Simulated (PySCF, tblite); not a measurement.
# C4H10BrFSi: geometry, infrared bands and NMR shifts

Wanted: the infrared bands and NMR shifts of C4H10BrFSi (`C[C@H](CF)[SiH2]CBr`), by calculation.

The runs use tblite 0.8.0 and PySCF 2.14.0, with density-fitted response routines of our own; the level of theory stands in each step. All values are computed, except where a source is named. Atoms are numbered from 0 throughout.

### Step 1. Starting geometry

17 atoms, charge 0, multiplicity 1; geometry from: force field or distance geometry start.

Bonds of the start (Å): C0–C1 1.52, C1–C2 1.54, C2–F3 1.35, C1–Si4 1.92, Si4–C5 1.83, C5–Br6 1.96, C0–H7 1.10, C0–H8 1.10, C0–H9 1.09, C1–H10 1.09, C2–H11 1.11, C2–H12 1.10, Si4–H13 1.48, Si4–H14 1.50, C5–H15 1.10, C5–H16 1.09.

### Step 2. Relaxing the molecule with GFN2-xTB

The job: settings as JSON, then the geometry in Å.

```
{"job": {"kind": "relax", "xc": "GFN2-xTB", "basis": "xTB"}, "charge": 0, "multiplicity": 1}
C     -1.645500     1.187100    -0.674300
C     -0.689700     0.027900    -0.459600
C     -1.277800    -0.973300     0.547400
F     -0.513100    -2.081000     0.566200
Si     1.057000     0.605900     0.090000
C      2.220200    -0.803900     0.238600
Br     4.011800    -0.139900     0.663900
H     -1.826600     1.753900     0.256600
H     -2.616000     0.821400    -1.035600
H     -1.270400     1.891700    -1.415000
H     -0.544500    -0.496900    -1.407500
H     -2.294600    -1.282600     0.238600
H     -1.347900    -0.566900     1.571500
H      0.916100     1.338300     1.366800
H      1.525500     1.588600    -0.937900
H      1.958200    -1.487800     1.062300
H      2.330400    -1.370400    -0.682100
```

On the command line:

```sh
$ OMP_NUM_THREADS=1 python probes_run.py task.json out
```

This one command runs all jobs of the session in turn.

The log of the run:

```text
step      E/eV     max force
  0    -658.46079    2.284
  1    -658.55855    0.615
  2    -658.56970    0.222
  3    -658.57686    0.186
  4    -658.58070    0.171
  5    -658.58384    0.115
  6    -658.58500    0.090
  7    -658.58566    0.062
  8    -658.58616    0.055
  9    -658.58665    0.051
 10    -658.58703    0.046
 11    -658.58739    0.049
 12    -658.58773    0.054
 13    -658.58802    0.039
 14    -658.58826    0.033
 15    -658.58850    0.038
 16    -658.58874    0.044
 17    -658.58899    0.048
 18    -658.58923    0.042
 19    -658.58948    0.038
 20    -658.58973    0.041
 21    -658.58996    0.045
 22    -658.59015    0.031
 23    -658.59033    0.045
 24    -658.59056    0.059
 25    -658.59081    0.053
 26    -658.59102    0.036
 27    -658.59119    0.032
 28    -658.59134    0.036
 29    -658.59151    0.035
 30    -658.59166    0.033
 31    -658.59177    0.033
 32    -658.59188    0.032
 33    -658.59200    0.039
 34    -658.59214    0.034
 35    -658.59224    0.018
 36    -658.59229    0.014
 37    -658.59233    0.019
 38    -658.59237    0.021
 39    -658.59241    0.014
 40    -658.59246    0.016
 41    -658.59251    0.020
 42    -658.59256    0.020
 43    -658.59261    0.016
 44    -658.59265    0.013
 45    -658.59267    0.012
 46    -658.59270    0.018
 47    -658.59273    0.019
 48    -658.59275    0.016
 49    -658.59277    0.010
```

Step by step: (not every step is listed)

```
step  energy from step 0 (eV)  largest force (eV/Å)
   0                   0.0000                2.2840
   1                  -0.0978                0.6145
   2                  -0.1089                0.2225
   3                  -0.1161                0.1856
   4                  -0.1199                0.1712
   5                  -0.1231                0.1145
   6                  -0.1242                0.0897
   7                  -0.1249                0.0619
   8                  -0.1254                0.0555
  11                  -0.1266                0.0490
  14                  -0.1275                0.0325
  17                  -0.1282                0.0476
  20                  -0.1289                0.0410
  23                  -0.1295                0.0448
  26                  -0.1302                0.0362
  29                  -0.1307                0.0351
  32                  -0.1311                0.0322
  35                  -0.1314                0.0181
  38                  -0.1316                0.0214
  41                  -0.1317                0.0202
  44                  -0.1319                0.0135
  45                  -0.1319                0.0119
  46                  -0.1319                0.0183
  47                  -0.1319                0.0191
  48                  -0.1320                0.0156
  49                  -0.1320                0.0102
```

Close pairs (by a distance rule), those that changed most:

```csv
bond,before (Å),after (Å),change (Å)
Si4–C5,1.834,1.905,+0.071
C2–F3,1.346,1.377,+0.031
Si4–H14,1.497,1.467,-0.031
C0–H7,1.105,1.088,-0.017
C5–H15,1.102,1.086,-0.016
C1–C2,1.537,1.521,-0.016
Si4–H13,1.479,1.467,-0.011
C2–H11,1.107,1.096,-0.011
```

The next job starts from the end point, and lists it.

### Step 3. Harmonic vibrations with GFN2-xTB

The job: settings as JSON, then the geometry in Å.

```
{"job": {"kind": "ir", "xc": "GFN2-xTB", "basis": "xTB"}, "charge": 0, "multiplicity": 1}
C     -1.650224     1.200328    -0.654304
C     -0.703309     0.019902    -0.475565
C     -1.308363    -0.960519     0.517464
F     -0.486170    -2.052615     0.684553
Si     1.025070     0.626819     0.070571
C      2.247137    -0.824017     0.240228
Br     3.990344    -0.066980     0.677917
H     -1.779762     1.732034     0.285606
H     -2.630054     0.868163    -0.994921
H     -1.251785     1.897908    -1.385517
H     -0.617535    -0.500484    -1.435129
H     -2.272903    -1.349109     0.171735
H     -1.431296    -0.507639     1.506824
H      0.933566     1.296946     1.372801
H      1.540640     1.536128    -0.958037
H      2.003294    -1.514029     1.042687
H      2.384353    -1.390805    -0.676823
```

The log of the run:

```text
mode    cm-1     km/mol
  1      35.6      3.53
  2      50.6      5.17
  3      80.3      2.13
  4     101.3      7.07
  5     140.8      0.99
  6     196.7      6.83
  7     223.2      1.21
  8     282.2      1.77
  9     321.0      4.82
 10     455.1     25.39
 11     474.1     17.85
 12     579.7     36.50
 13     597.1      3.41
 14     655.9     13.62
 15     728.4     51.10
 16     729.1    195.30
 17     758.2    233.36
 18     760.8    155.80
 19     926.6     12.17
 20     961.9     23.41
 21    1024.6     33.51
 22    1037.4     48.44
 23    1077.5     11.25
 24    1110.2     22.29
 25    1148.7      5.14
 26    1175.5      4.03
 27    1197.6      9.17
 28    1273.0      4.56
 29    1295.3      0.59
 30    1335.1     11.39
 31    1419.6     14.79
 32    1422.6      3.45
 33    1464.9      0.57
 34    1504.7      3.09
 35    1508.8      5.37
 36    2250.3    286.13
 37    2260.9    168.66
 38    2927.3     36.13
 39    2936.4     25.25
 40    2946.3     52.90
 41    3011.3     48.37
 42    3011.8      2.66
 43    3023.2      3.39
 44    3032.9     35.76
 45    3049.4     21.82
```

The strongest bands and the atoms that carry them (share of the mass-weighted mode):

| cm⁻¹ | km/mol | atoms |
| --- | --- | --- |
| 728 | 51.1 | H16 31 %, C5 25 %, H15 25 %, H13 12 % |
| 729 | 195.3 | H14 47 %, H13 31 %, C5 14 % |
| 758 | 233.4 | H14 38 %, H13 35 %, Si4 14 % |
| 761 | 155.8 | Si4 31 %, C5 31 %, H13 14 %, H14 12 % |
| 1037 | 48.4 | C2 45 %, F3 28 % |
| 2250 | 286.1 | H13 89 % |
| 2261 | 168.7 | H14 89 % |
| 2946 | 52.9 | H12 76 % |

### Step 4. Shielding tensors: PBE0/pcSseg-1

Settings changed since step 3:

```diff
@@ -1,2 +1,2 @@
-{"job": {"kind": "ir", "xc": "GFN2-xTB", "basis": "xTB"}, "charge": 0, "multiplicity": 1}
+{"job": {"kind": "nmr", "xc": "PBE0", "basis": "pcSseg-1"}, "charge": 0, "multiplicity": 1}
 C     -1.650224     1.200328    -0.654304
```

Method: GIAO PBE0/pcSseg-1 NMR shielding, non-relativistic, gas phase.

The log of the run:

```text
coarse grid: 64488 points
cycle   1  E = -3120.8591180127  dE = -7.542e-01  |g| = 8.346e-01  |ddm| = 3.586e+00
cycle   2  E = -3120.8451467156  dE =  1.397e-02  |g| = 7.071e-01  |ddm| = 8.052e-01
cycle   3  E = -3120.9085345872  dE = -6.339e-02  |g| = 1.950e-01  |ddm| = 5.646e-01
cycle   4  E = -3120.9140549223  dE = -5.520e-03  |g| = 3.689e-02  |ddm| = 1.315e-01
cycle   5  E = -3120.9142472971  dE = -1.924e-04  |g| = 1.065e-02  |ddm| = 3.362e-02
cycle   6  E = -3120.9142749489  dE = -2.765e-05  |g| = 1.827e-03  |ddm| = 1.054e-02
cycle   7  E = -3120.9142755563  dE = -6.074e-07  |g| = 6.153e-04  |ddm| = 1.979e-03
final grid: 135160 points
cycle   8  E = -3120.9142815849  dE = -6.562e-09  |g| = 8.157e-04  |ddm| = 2.128e-03
cycle   9  E = -3120.9142814431  dE =  1.418e-07  |g| = 1.125e-03  |ddm| = 1.578e-03
cycle  10  E = -3120.9142817388  dE = -2.957e-07  |g| = 9.107e-05  |ddm| = 9.215e-04
cycle  11  E = -3120.9142817409  dE = -2.114e-09  |g| = 8.807e-06  |ddm| = 8.099e-05
cycle  12  E = -3120.9142817409  dE = -1.774e-11  |g| = 4.417e-06  |ddm| = 1.459e-05
converged SCF energy = -3120.9142817409

GIAO shielding tensors (ppm)
atom      isotropic    diamagn.    paramagn.     s11        s22        s33       span
  0 C      175.696     247.038     -71.342    167.017    169.008    191.064     24.047
  1 C      161.337     253.274     -91.936    145.768    167.655    170.589     24.821
  2 C       95.317     242.588    -147.271     52.886     80.948    152.117     99.231
  3 F      406.642     475.661     -69.019    373.130    385.860    460.936     87.806
  4 Si     373.647     880.218    -506.571    336.370    353.960    430.610     94.240
  5 C      165.374     251.277     -85.902    145.747    149.951    200.425     54.678
  6 Br    2462.961    3120.514    -657.552   2127.461   2194.365   3067.058    939.596
  7 H       31.191      30.046       1.145     26.750     29.519     37.304     10.554
  8 H       30.721      29.026       1.695     25.734     27.883     38.547     12.813
  9 H       30.530      29.599       0.931     25.584     28.772     37.234     11.650
 10 H       30.233      33.164      -2.930     26.880     29.132     34.688      7.809
 11 H       26.807      29.351      -2.544     21.948     27.739     30.735      8.787
 12 H       27.205      30.272      -3.068     23.507     27.801     30.307      6.800
 13 H       27.664      29.601      -1.937     23.733     27.909     31.350      7.617
 14 H       27.541      29.617      -2.076     22.943     28.165     31.515      8.572
 15 H       28.722      30.281      -1.559     20.606     28.356     37.203     16.597
 16 H       29.011      30.095      -1.083     21.534     28.997     36.503     14.969
```

Run time: 32 s. Hardware: 1 thread of Intel Xeon 6975P-C, shared host; peak memory 0.88 GiB.

The references, computed at this level on geometries of the same kind, shield at (ppm): ¹H TMS 31.72, ¹³C TMS 186.9, ²⁹Si TMS 349.2, ¹⁹F CFCl3 170.9, ⁷⁹Br HBr 2622. Their shielding less the atom's gives the shift. The references are single molecules in the gas phase, so shifts against H2O, NH3, PH3, H3PO4 or CFCl3 are not on the usual liquid scales and can be off by tens of ppm. Atoms listed in one row are averaged.

```
     atoms                                 environment  σ (ppm)  δ (ppm)  δ scaled to CDCl3
        C2                         sp3 CH2 bonded to F     95.3     91.6               87.5
        C1                         sp3 CH bonded to Si    161.3     25.6               23.1
        C5                 sp3 CH2 bonded to Br and Si    165.4     21.6                4.3
        C0                               methyl carbon    175.7     11.2                9.0
       H11          hydrogen on an sp3 CH2 bonded to F    26.81     4.91               4.73
       H12          hydrogen on an sp3 CH2 bonded to F    27.20     4.51               4.36
       H14         hydrogen on a silicon bonded to 2 C    27.54     4.18                  –
       H13         hydrogen on a silicon bonded to 2 C    27.66     4.05                  –
       H15  hydrogen on an sp3 CH2 bonded to Br and Si    28.72     3.00               2.93
       H16  hydrogen on an sp3 CH2 bonded to Br and Si    29.01     2.71               2.66
       H10          hydrogen on an sp3 CH bonded to Si    30.23     1.48               1.50
H7, H8, H9                 hydrogen on a methyl carbon    30.81     0.90               0.96
        F3                   fluorine on an sp3 carbon    406.6   -235.7                  –
       Si4                  silicon bonded to 2 C, 2 H    373.6    -24.5                  –
       Br6                         bromine bonded to C     2463      159                  –
```

The scaled column applies a straight-line fit of computed shieldings to shifts measured in CDCl3, with any fitted terms for Cl, Br or S neighbours, and one for carbons that bear F (root-mean-square error 0.16 ppm for H, 1.9 ppm for C).

Charges from the same density, by scheme (e):

```
atoms  Mulliken    IAO  Hirshfeld  ESP fit
   C0     -0.25  -0.42      -0.11    -0.59
   C1     -0.64  -0.39      -0.12     0.13
   C2      0.22   0.05       0.02     0.07
   F3     -0.34  -0.33      -0.11    -0.27
  Si4      0.71   0.76       0.32     0.46
   C5     -0.48  -0.57      -0.14    -0.69
  Br6     -0.20  -0.06      -0.06    -0.08
```

Mayer bond orders: C0–C1 1.03, C1–C2 1.01, C2–F3 0.87, C1–Si4 0.85, Si4–C5 0.85, C5–Br6 0.98.

Orbitals, density, ELF and potential are computed afterwards from the orbital file.

Frontier orbitals at PBE0/pcSseg-1, with the share of their density that lies nearest to each atom:

```csv
orbital,energy (eV),lies on
HOMO,-7.50,Br6 70 %; C5 9 %
LUMO,0.01,Br6 40 %; C5 26 %; H16 8 %
```

ELF in a plane through or near 8 of the atoms.

Values, 10 rows by 14 columns:
```
0.00 0.00 0.00 0.00 0.00 0.00 0.00 0.00 0.00 0.00 0.00 0.00 0.00 0.00
0.00 0.00 0.00 0.00 0.00 0.03 0.11 0.00 0.00 0.00 0.00 0.00 0.00 0.00
0.00 0.00 0.17 0.34 0.01 0.94 1.00 0.09 0.32 0.89 0.02 0.00 0.00 0.00
0.00 0.23 0.78 0.87 0.10 0.83 0.99 0.12 0.77 0.96 0.09 0.01 0.00 0.00
0.00 0.58 0.81 0.28 0.45 0.75 0.36 0.86 0.84 0.30 0.98 0.48 0.00 0.00
0.00 0.48 0.77 0.44 0.36 0.71 0.37 0.58 0.53 0.23 0.94 0.19 0.00 0.00
0.00 0.00 0.05 0.05 0.93 0.55 0.27 0.38 0.45 0.88 0.01 0.00 0.00 0.00
0.00 0.00 0.00 0.01 0.29 0.01 0.79 0.79 0.41 1.00 0.19 0.00 0.00 0.00
0.00 0.00 0.00 0.00 0.00 0.00 0.17 0.43 0.01 0.11 0.00 0.00 0.00 0.00
0.00 0.00 0.00 0.00 0.00 0.00 0.00 0.00 0.00 0.00 0.00 0.00 0.00 0.00
```
The map spans 13.1 Å across and 9.6 Å up, centred on the molecule. Atoms in the plane (x, y in Å): C0 (2.0, 0.9), C1 (0.8, 0.0), F3 (-0.1, -2.2), C5 (-2.4, -0.2), H8 (2.9, 0.4), H9 (1.8, 1.8), H11 (1.9, -1.9), H14 (-1.0, 2.1).

log10 of the density (e/Å³) in the same plane.

Values, 10 rows by 14 columns:
```
-4.0 -4.0 -4.0 -4.0 -4.0 -4.0 -4.0 -4.0 -4.0 -4.0 -4.0 -4.0 -4.0 -4.0
-4.0 -4.0 -4.0 -3.8 -3.4 -2.7 -2.5 -3.0 -3.4 -3.4 -4.0 -4.0 -4.0 -4.0
-4.0 -3.0 -2.1 -1.9 -2.2 -1.3 -0.8 -1.9 -1.7 -1.4 -2.5 -3.7 -4.0 -4.0
-3.5 -1.8 -0.8 -0.4 -1.3 -0.7  0.0 -1.1 -0.6  0.0 -1.5 -2.6 -4.0 -4.0
-3.0 -1.3 -0.1  0.3 -0.4 -0.3  0.6 -0.2  0.0  0.6 -0.4 -1.9 -3.8 -4.0
-3.4 -1.7 -0.8 -0.5  1.0  0.0 -0.7  0.1  0.1 -0.7 -1.0 -2.2 -4.0 -4.0
-4.0 -3.0 -2.2 -1.6 -0.3 -0.8 -0.8 -0.2  0.2 -0.6 -2.2 -3.3 -4.0 -4.0
-4.0 -4.0 -4.0 -2.7 -1.9 -1.9  0.2  0.7 -0.5 -0.6 -2.3 -3.8 -4.0 -4.0
-4.0 -4.0 -4.0 -4.0 -3.9 -3.2 -1.4 -1.1 -2.1 -2.4 -3.4 -4.0 -4.0 -4.0
-4.0 -4.0 -4.0 -4.0 -4.0 -4.0 -4.0 -3.8 -4.0 -4.0 -4.0 -4.0 -4.0 -4.0
```
The map spans 13.1 Å across and 9.6 Å up, centred on the molecule. Atoms in the plane (x, y in Å): C0 (2.0, 0.9), C1 (0.8, 0.0), F3 (-0.1, -2.2), C5 (-2.4, -0.2), H8 (2.9, 0.4), H9 (1.8, 1.8), H11 (1.9, -1.9), H14 (-1.0, 2.1).

On the surface of density 0.002 e/bohr³ the electrostatic potential runs from -0.83 V near F3 to 1.03 V near H11.

### Step 5. Summary of results

| quantity | value |
| --- | --- |
| strongest single infrared mode (GFN2-xTB) | 2250 cm⁻¹, 286 km/mol |
| zero-point energy (GFN2-xTB) | 80.8 kcal/mol |
| ¹³C shifts against TMS (PBE0/pcSseg-1) | 91.6, 25.6, 21.6, 11.2 ppm |
| ¹H shifts against TMS (PBE0/pcSseg-1, means over atoms taken as alike) | 4.91, 4.51, 4.18, 4.05, 3.00, 2.71, 1.48, 0.90 ppm |
| ¹⁹F shifts against CFCl3 (PBE0/pcSseg-1) | -235.7 ppm |
| ²⁹Si shifts against TMS (PBE0/pcSseg-1) | -24.5 ppm |
| ⁷⁹Br shifts against HBr (PBE0/pcSseg-1) | 159 ppm |
| surface potential, least and greatest | -0.83 V and 1.03 V |

In words: Over 49 steps the energy fell by 0.132 eV; of the close pairs, Si4–C5 changed most, 1.834 to 1.905 Å. No mode is imaginary among the 45: a minimum at this level. The strongest single mode, at 2250 cm⁻¹, moves mainly H13. Unscaled tight-binding wavenumbers are off by several per cent, some by more. Its intensities can rank the bands wrongly. C5 stands next to heavy halogen, whose spin-orbit shielding this run leaves out, so the computed shift lies too far downfield, most of all for carbon beside Br or I. At PBE0/pcSseg-1: The largest span, 940 ppm, is at Br6, where the paramagnetic term is -658 ppm. Spin-orbit coupling is left out, which matters for shieldings and couplings at and beside the heavy atoms.
